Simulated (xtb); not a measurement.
**CH8BNO (SMILES C[BH-]([NH3+])O): GFN1-xTB**

Aim: a structure relaxation of CH8BNO. 

The calculation is run with xtb 6.7.1.

### 1 Starting point

The species is CH8BNO (12 atoms), meant as a singlet with charge 0. As SMILES, `C[BH-]([NH3+])O`. All atoms were displaced at random from a relaxed shape. The run starts from this shape.

Bond lengths: C1–B2 1.636 Å, B2–N3 1.753 Å, B2–O4 1.422 Å, C1–H5 1.207 Å, C1–H6 0.997 Å, C1–H7 1.101 Å, B2–H8 1.203 Å, N3–H9 0.993 Å, N3–H10 1.039 Å, N3–H11 1.031 Å, O4–H12 0.895 Å. Some angles: C1–B2–N3 107.0°, C1–B2–O4 110.5°, N3–B2–O4 104.8°, C1–B2–H8 116.5°, N3–B2–H8 110.1°, O4–B2–H8 107.3°, B2–C1–H5 105.3°, B2–C1–H6 109.6°, B2–C1–H7 114.0°, B2–N3–H9 100.9°.

### 2 A structure relaxation at GFN1-xTB

Input file detailed.inp:

```
$opt
   engine=inertial
$end
```

Input file struc.tmol:

```
$coord
     -1.417823716784      2.133481897441     -0.916063636174  c
     -0.771046053370     -0.635892840937      0.294079179514  b
      2.395643602711     -1.293366354216     -0.422448275160  n
     -0.858408092111     -0.532846075361      2.977169023042  o
     -0.976742742035      1.933756743330     -3.144069634369  h
     -3.273062339636      2.447951221840     -0.820065549043  h
     -0.161061357602      3.657602708736     -0.262161705269  h
     -2.095328326985     -2.363820614772     -0.360030621264  h
      2.397060897304     -1.051878252750     -2.282789158548  h
      2.913334074552     -2.977244612087      0.442630550171  h
      3.297874443652      0.255377588482      0.341624688810  h
     -1.105905522653     -1.740286582690      4.134342815456  h
$end
```

Launch:

```bash
xtb struc.tmol --gfn 1 --input detailed.inp --opt tight | tee xtb.out
```

Log:

```text
* xtb version 6.7.1
   ID    Z sym.   atoms
    1    6 c      1
    2    5 b      2
    3    7 n      3
    4    8 o      4
    5    1 h      5-12

           -------------------------------------------------
          |                Calculation Setup                |
           -------------------------------------------------

          program call               : xtb struc.tmol --gfn 1 --input detailed.inp --opt tight
          coordinate file            : struc.tmol
          omp threads                :                     1

           -------------------------------------------------
          |                 G F N 1 - x T B                 |
           -------------------------------------------------

      * Hamiltonian:
        H0-scaling (s, p, d)           1.850000    2.250000    2.000000
        zeta-weighting                 0.000000
      * Dispersion:
        s8                             2.400000
        a1                             0.630000
        a2                             5.000000
        s9                             0.000000
      * Repulsion:
        kExp                           1.500000
        rExp                           1.000000
      * Coulomb:
        alpha                          2.000000
        third order                    atomic
        anisotropic                    false
      * Halogen bond correction:
        rad-scale                      1.300000
        damping                        0.440000

          ...................................................
          :                      SETUP                      :
          :.................................................:
          :  # basis functions                  32          :
          :  # atomic orbitals                  32          :
          :  # shells                           24          :
          :  # electrons                        26          :
          :  # halogen bonds                     0          :
          :  max. iterations                   250          :
          :  Hamiltonian                  GFN1-xTB          :
          :  restarted?                      false          :
          :  GBSA solvation                  false          :
          :  PC potential                    false          :
          :  electronic temp.          300.0000000     K    :
          :  accuracy                    1.0000000          :
          :  -> integral cutoff          0.2500000E+02      :
          :  -> integral neglect         0.1000000E-07      :
          :  -> SCF convergence          0.1000000E-05 Eh   :
          :  -> wf. convergence          0.2000000E-04 e    :
          :  Broyden damping             0.4000000          :
          :  net charge                          0          :
          :  unpaired electrons                  0          :
          ...................................................

 iter      E             dE          RMSdq      gap      omega  full diag
   1    -15.8900197 -0.158900E+02  0.729E+00    7.40       0.0  T
   2    -15.9362548 -0.462351E-01  0.428E+00    6.80       1.0  T
   3    -15.9379887 -0.173385E-02  0.945E-01    6.00       1.0  T
[... 7 lines of this table left out ...]
  11    -15.9416834 -0.433253E-11  0.875E-07    6.14   33008.7  T

   *** convergence criteria satisfied after 11 iterations ***

         #    Occupation            Energy/Eh            Energy/eV
      -------------------------------------------------------------
         1        2.0000           -0.8094888             -22.0273
       ...           ...                  ...                  ...
         7        2.0000           -0.5312114             -14.4550
         8        2.0000           -0.5073010             -13.8044
         9        2.0000           -0.4777397             -13.0000
[... 8 lines of this table left out ...]
        18                         -0.0572845              -1.5588
       ...                                ...                  ...
        32                          0.6494345              17.6720
      -------------------------------------------------------------
                  HL-Gap            0.2257801 Eh            6.1438 eV
             Fermi-level           -0.2777154 Eh           -7.5570 eV

 SCC (total)                   0 d,  0 h,  0 min,  0.050 sec
 SCC setup                      ...        0 min,  0.000 sec (  0.363%)
 Dispersion                     ...        0 min,  0.000 sec (  0.148%)
 classical contributions        ...        0 min,  0.000 sec (  0.062%)
 integral evaluation            ...        0 min,  0.010 sec ( 19.741%)
 iterations                     ...        0 min,  0.010 sec ( 19.149%)
 molecular gradient             ...        0 min,  0.030 sec ( 59.855%)
 printout                       ...        0 min,  0.000 sec (  0.597%)

[... 3 lines left out ...]
         :: total energy             -15.768777732298 Eh    ::
[... 65 lines left out ...]
 * total energy  :   -15.7779613 Eh     change    :  -0.5043245E-02 Eh
[... 36 lines left out ...]
   gradient norm :     0.0813062 Eh/a0  converged?    E=F G=F D=F
[... 52 lines left out ...]
 * total energy  :   -15.7921672 Eh     change    :  -0.5519531E-03 Eh
[... 34 lines left out ...]
   gradient norm :     0.0636750 Eh/a0  converged?    E=F G=F D=F
[... 49 lines left out ...]
 * total energy  :   -15.7934109 Eh     change    :  -0.3791838E-03 Eh
[... 34 lines left out ...]
   gradient norm :     0.0456285 Eh/a0  converged?    E=F G=F D=F
[... 49 lines left out ...]
 * total energy  :   -15.7958731 Eh     change    :  -0.5225236E-03 Eh
[... 36 lines left out ...]
   gradient norm :     0.0325432 Eh/a0  converged?    E=F G=F D=F
[... 50 lines left out ...]
 * total energy  :   -15.7981737 Eh     change    :  -0.4366142E-03 Eh
[... 35 lines left out ...]
   gradient norm :     0.0199387 Eh/a0  converged?    E=F G=F D=F
[... 52 lines left out ...]
 * total energy  :   -15.7995917 Eh     change    :  -0.1142657E-03 Eh
[... 34 lines left out ...]
   gradient norm :     0.0173070 Eh/a0  converged?    E=F G=F D=T
[... 47 lines left out ...]
 * total energy  :   -15.7997129 Eh     change    :  -0.2642815E-04 Eh
[... 34 lines left out ...]
   gradient norm :     0.0117388 Eh/a0  converged?    E=F G=F D=F
[... 49 lines left out ...]
 * total energy  :   -15.7998680 Eh     change    :  -0.3019531E-04 Eh
[... 34 lines left out ...]
   gradient norm :     0.0087553 Eh/a0  converged?    E=F G=F D=F
[... 49 lines left out ...]
 * total energy  :   -15.8000343 Eh     change    :  -0.4974756E-04 Eh
[... 35 lines left out ...]
   gradient norm :     0.0067373 Eh/a0  converged?    E=F G=F D=F
[... 49 lines left out ...]
 * total energy  :   -15.8001978 Eh     change    :  -0.2562974E-04 Eh
[... 32 lines left out ...]
   gradient norm :     0.0056433 Eh/a0  converged?    E=F G=F D=F
[... 49 lines left out ...]
 * total energy  :   -15.8003499 Eh     change    :  -0.3446446E-04 Eh
[... 34 lines left out ...]
   gradient norm :     0.0036912 Eh/a0  converged?    E=F G=F D=F
[... 49 lines left out ...]
 * total energy  :   -15.8004928 Eh     change    :  -0.2316808E-04 Eh
[... 34 lines left out ...]
   gradient norm :     0.0037317 Eh/a0  converged?    E=F G=F D=F
[... 46 lines left out ...]
 * total energy  :   -15.8005207 Eh     change    :  -0.3234663E-05 Eh
[... 32 lines left out ...]
   gradient norm :     0.0020148 Eh/a0  converged?    E=F G=F D=F
[... 46 lines left out ...]
 * total energy  :   -15.8005334 Eh     change    :  -0.3796270E-05 Eh
[... 33 lines left out ...]
   gradient norm :     0.0015345 Eh/a0  converged?    E=F G=F D=F
[... 46 lines left out ...]
 * total energy  :   -15.8005424 Eh     change    :  -0.1461307E-05 Eh
[... 31 lines left out ...]
   gradient norm :     0.0013140 Eh/a0  converged?    E=F G=F D=F
[... 43 lines left out ...]
 * total energy  :   -15.8005514 Eh     change    :  -0.2078477E-05 Eh
[... 32 lines left out ...]
   gradient norm :     0.0009176 Eh/a0  converged?    E=F G=F D=F
[... 46 lines left out ...]
 * total energy  :   -15.8005617 Eh     change    :  -0.2204744E-05 Eh
[... 32 lines left out ...]
   gradient norm :     0.0010110 Eh/a0  converged?    E=F G=F D=F
[... 47 lines left out ...]
 * total energy  :   -15.8005741 Eh     change    :  -0.3031254E-05 Eh
[... 33 lines left out ...]
   gradient norm :     0.0006178 Eh/a0  converged?    E=F G=T D=F
[... 46 lines left out ...]
 * total energy  :   -15.8005839 Eh     change    :  -0.1022419E-05 Eh
[... 23 lines left out ...]
 total energy gain   :        -0.0318069 Eh      -19.9591 kcal/mol
[... 88 lines left out ...]
   *** convergence criteria satisfied after 3 iterations ***
[... 16 lines left out ...]
 SCC (total)                   0 d,  0 h,  0 min,  0.016 sec
 SCC setup                      ...        0 min,  0.000 sec (  0.932%)
 Dispersion                     ...        0 min,  0.000 sec (  0.414%)
 classical contributions        ...        0 min,  0.000 sec (  0.189%)
 integral evaluation            ...        0 min,  0.004 sec ( 27.159%)
 iterations                     ...        0 min,  0.002 sec (  9.179%)
 molecular gradient             ...        0 min,  0.010 sec ( 60.333%)
 printout                       ...        0 min,  0.000 sec (  1.473%)

         :::::::::::::::::::::::::::::::::::::::::::::::::::::
         ::                     SUMMARY                     ::
         :::::::::::::::::::::::::::::::::::::::::::::::::::::
         :: total energy             -15.800584610134 Eh    ::
         :: gradient norm              0.000669789400 Eh/a0 ::
         :: HOMO-LUMO gap              6.432804593045 eV    ::
         ::.................................................::
         :: SCC energy               -15.958917195998 Eh    ::
         :: -> electrostatic           0.071862864040 Eh    ::
         :: repulsion energy           0.161505160105 Eh    ::
         :: dispersion energy         -0.003172574241 Eh    ::
         :: halogen bond corr.         0.000000000000 Eh    ::
         :: add. restraining           0.000000000000 Eh    ::
         :: total charge               0.000000000000 e     ::
         :::::::::::::::::::::::::::::::::::::::::::::::::::::

           -------------------------------------------------
          |                Property Printout                |
           -------------------------------------------------

    * Orbital Energies and Occupations

         #    Occupation            Energy/Eh            Energy/eV
      -------------------------------------------------------------
         1        2.0000           -0.8098873             -22.0382
         2        2.0000           -0.7175445             -19.5254
         3        2.0000           -0.6035217             -16.4227
[... 20 lines of this table left out ...]
        24                          0.2333922               6.3509
       ...                                ...                  ...
        32                          0.6529579              17.7679
      -------------------------------------------------------------
                  HL-Gap            0.2364012 Eh            6.4328 eV
             Fermi-level           -0.2841140 Eh           -7.7311 eV

  Mulliken/CM5 charges         n(s)   n(p)   n(d)
     1c    -0.19903 -0.28446   1.030  3.169  0.000
     2b     0.33069  0.10081   0.878  1.791  0.000
     3n    -0.37283 -0.94903   1.455  3.918  0.000
[... 8 lines of this table left out ...]
    12h     0.31569  0.49803   0.684  0.000  0.000

Wiberg/Mayer (AO) data.
largest (>0.10) Wiberg bond orders for each atom

 ---------------------------------------------------------------------------
     #   Z sym  total        # sym  WBO       # sym  WBO       # sym  WBO
 ---------------------------------------------------------------------------
     1   6 c    3.964 --     5 h    0.988     7 h    0.984     6 h    0.979
                             2 b    0.972
     2   5 b    3.387 --     1 c    0.972     4 o    0.951     8 h    0.921
                             3 n    0.513
     3   7 n    3.359 --     9 h    0.939    10 h    0.938    11 h    0.933
                             2 b    0.513
     4   8 o    1.932 --     2 b    0.951    12 h    0.892
     5   1 h    1.006 --     1 c    0.988
     6   1 h    1.006 --     1 c    0.979
[... 5 lines of this table left out ...]
    12   1 h    0.916 --     4 o    0.892
 ---------------------------------------------------------------------------

Topologies differ in total number of bonds
Writing topology from bond orders to xtbtopo.mol

 dipole moment from electron density (au)
     X       Y       Z
   1.7350  -1.0776  -0.5464  total (Debye):    5.374

           -------------------------------------------------
          |                Geometry Summary                 |
           -------------------------------------------------

      molecular mass/u    :       60.8913981
   center of mass at/Å    :       -0.0288540      -0.0356890       0.2891490
  moments of inertia/u·Å² :        0.6630850E+02   0.7091005E+02   0.1191312E+03
rotational constants/cm⁻¹ :        0.2542303E+00   0.2377326E+00   0.1415048E+00

 * 10 selected distances

     #   Z          #   Z                                           value/Å
     1   6 c        2   5 b                                       1.6031581 (max)
     2   5 b        4   8 o                                       1.4360565
     1   6 c        5   1 h                                       1.0915378
     1   6 c        6   1 h                                       1.0911100
     1   6 c        7   1 h                                       1.0916415
     2   5 b        8   1 h                                       1.2149871
     3   7 n        9   1 h                                       1.0059640
     3   7 n       10   1 h                                       1.0055225
     3   7 n       11   1 h                                       1.0069909
     4   8 o       12   1 h                                       0.9572960 (min)

 * 6 distinct bonds (by element types)

   Z      Z             #   av. dist./Å        max./Å        min./Å
   1 H    5 B           1     1.2149871     1.2149871     1.2149871
   1 H    6 C           3     1.0914298     1.0916415     1.0911100
   5 B    6 C           1     1.6031581     1.6031581     1.6031581
   1 H    7 N           3     1.0061591     1.0069909     1.0055225
   1 H    8 O           1     0.9572960     0.9572960     0.9572960
   5 B    8 O           1     1.4360565     1.4360565     1.4360565

optimized geometry written to: xtbopt.tmol

           -------------------------------------------------
          | TOTAL ENERGY              -15.800584610134 Eh   |
          | GRADIENT NORM               0.000669789400 Eh/α |
          | HOMO-LUMO GAP               6.432804593045 eV   |
           -------------------------------------------------

------------------------------------------------------------------------
------------------------------------------------------------------------
 total:
 * wall-time:     0 d,  0 h,  0 min,  2.738 sec
 *  cpu-time:     0 d,  0 h,  0 min,  1.690 sec
 * ratio c/w:     0.617 speedup
 SCF:
 * wall-time:     0 d,  0 h,  0 min,  0.050 sec
 *  cpu-time:     0 d,  0 h,  0 min,  0.021 sec
 * ratio c/w:     0.411 speedup
 ANC optimizer:
 * wall-time:     0 d,  0 h,  0 min,  2.666 sec
 *  cpu-time:     0 d,  0 h,  0 min,  1.656 sec
 * ratio c/w:     0.621 speedup
```

Standard error:

```text
normal termination of xtb
```

Run time: 2.9 s. Hardware: 1 thread of Intel Xeon at 2.50GHz (Skylake/Cascade Lake), shared host.

The path in brief:

```
step  energy from the first frame kept (eV)
   0                                 0.0000
   4                                -0.4962
   8                                -0.6390
  12                                -0.6703
  16                                -0.7231
  20                                -0.7766
  24                                -0.8218
  28                                -0.8398
  32                                -0.8418
  36                                -0.8452
  40                                -0.8482
  44                                -0.8526
  48                                -0.8557
  52                                -0.8591
  56                                -0.8624
  60                                -0.8636
  64                                -0.8639
  68                                -0.8642
  72                                -0.8644
  76                                -0.8645
  80                                -0.8648
  84                                -0.8650
  88                                -0.8653
  92                                -0.8655
  93                                -0.8655
```

After the run. Bond lengths: C1–B2 1.603 Å, B2–N3 1.757 Å, B2–O4 1.436 Å, C1–H5 1.092 Å, C1–H6 1.091 Å, C1–H7 1.092 Å, B2–H8 1.215 Å, N3–H9 1.006 Å, N3–H10 1.006 Å, N3–H11 1.007 Å, O4–H12 0.957 Å. Some angles: C1–B2–N3 103.0°, C1–B2–O4 113.8°, N3–B2–O4 101.4°, C1–B2–H8 117.0°, N3–B2–H8 102.4°, O4–B2–H8 116.1°, B2–C1–H5 111.8°, B2–C1–H6 110.0°, B2–C1–H7 111.6°, B2–N3–H9 111.7°.

### 3 Outcome

At GFN1-xTB:

| quantity | value |
| --- | --- |
| total energy at the end | -15.80058 Eh |
| dipole moment | 5.37 D |
| HOMO energy | -10.95 eV |
| LUMO energy | -4.51 eV |
| HOMO–LUMO gap | 6.43 eV |
| dispersion energy | -8.33 kJ/mol |

In words: At the final geometry: Bond lengths: C1–B2 1.603 Å, B2–N3 1.757 Å, B2–O4 1.436 Å, C1–H5 1.092 Å, C1–H6 1.091 Å, C1–H7 1.092 Å, B2–H8 1.215 Å, N3–H9 1.006 Å, N3–H10 1.006 Å, N3–H11 1.007 Å, O4–H12 0.957 Å. Some angles: C1–B2–N3 103.0°, C1–B2–O4 113.8°, N3–B2–O4 101.4°, C1–B2–H8 117.0°, N3–B2–H8 102.4°, O4–B2–H8 116.1°, B2–C1–H5 111.8°, B2–C1–H6 110.0°, B2–C1–H7 111.6°, B2–N3–H9 111.7°. The optimisation took 93 steps and changed the energy by -0.866 eV.
